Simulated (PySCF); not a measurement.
# C6H5CoO4 (CoEt(CO)4): the cost of one run

Computed with PySCF 2.14.0 and routines of our own; the level stands in each step. Atoms count from 0.

## (1) The starting structure

16 atoms, charge 0, multiplicity 1; geometry from: GFN2-xTB.

## (2) Magnetic properties: GIAO PBE/def2-SVP Co:def2-TZVP

Job settings and geometry (Å):

```
{"job": {"kind": "mag", "xc": "PBE", "basis": {"default": "def2-SVP", "Co": "def2-TZVP"}}, "charge": 0, "multiplicity": 1}
Co    -0.184340    -0.274770    -1.016670
C     -0.138040    -0.261800     1.076000
C      0.574450     0.899320     1.765790
H      0.333110    -1.189560     1.417010
H     -1.168560    -0.285400     1.445350
H      0.501630     0.758180     2.846620
H      1.630600     0.945970     1.510640
H      0.124350     1.860540     1.528510
C     -0.191910    -0.238110    -2.789690
O     -0.193860    -0.204980    -3.929290
C      1.597760    -0.365650    -0.813430
O      2.710310    -0.452670    -0.577840
C     -1.121350     1.235630    -0.753390
O     -1.727730     2.158460    -0.467970
C     -1.094150    -1.818630    -0.769920
O     -1.652270    -2.766520    -0.471710
```

Level: GIAO PBE/def2-SVP Co:def2-TZVP magnetisability, rotational g tensor and spin-rotation constants, non-relativistic, gas phase.

Started as:

```sh
> OMP_NUM_THREADS=1 python excited_run.py task.json out
```

This one command runs all jobs of the session in turn.

Q: Estimate the wall time and peak memory of this first job on 1 thread of Intel Xeon 6975P-C, shared host.

About 99 s, with a peak of 1.2 GiB.
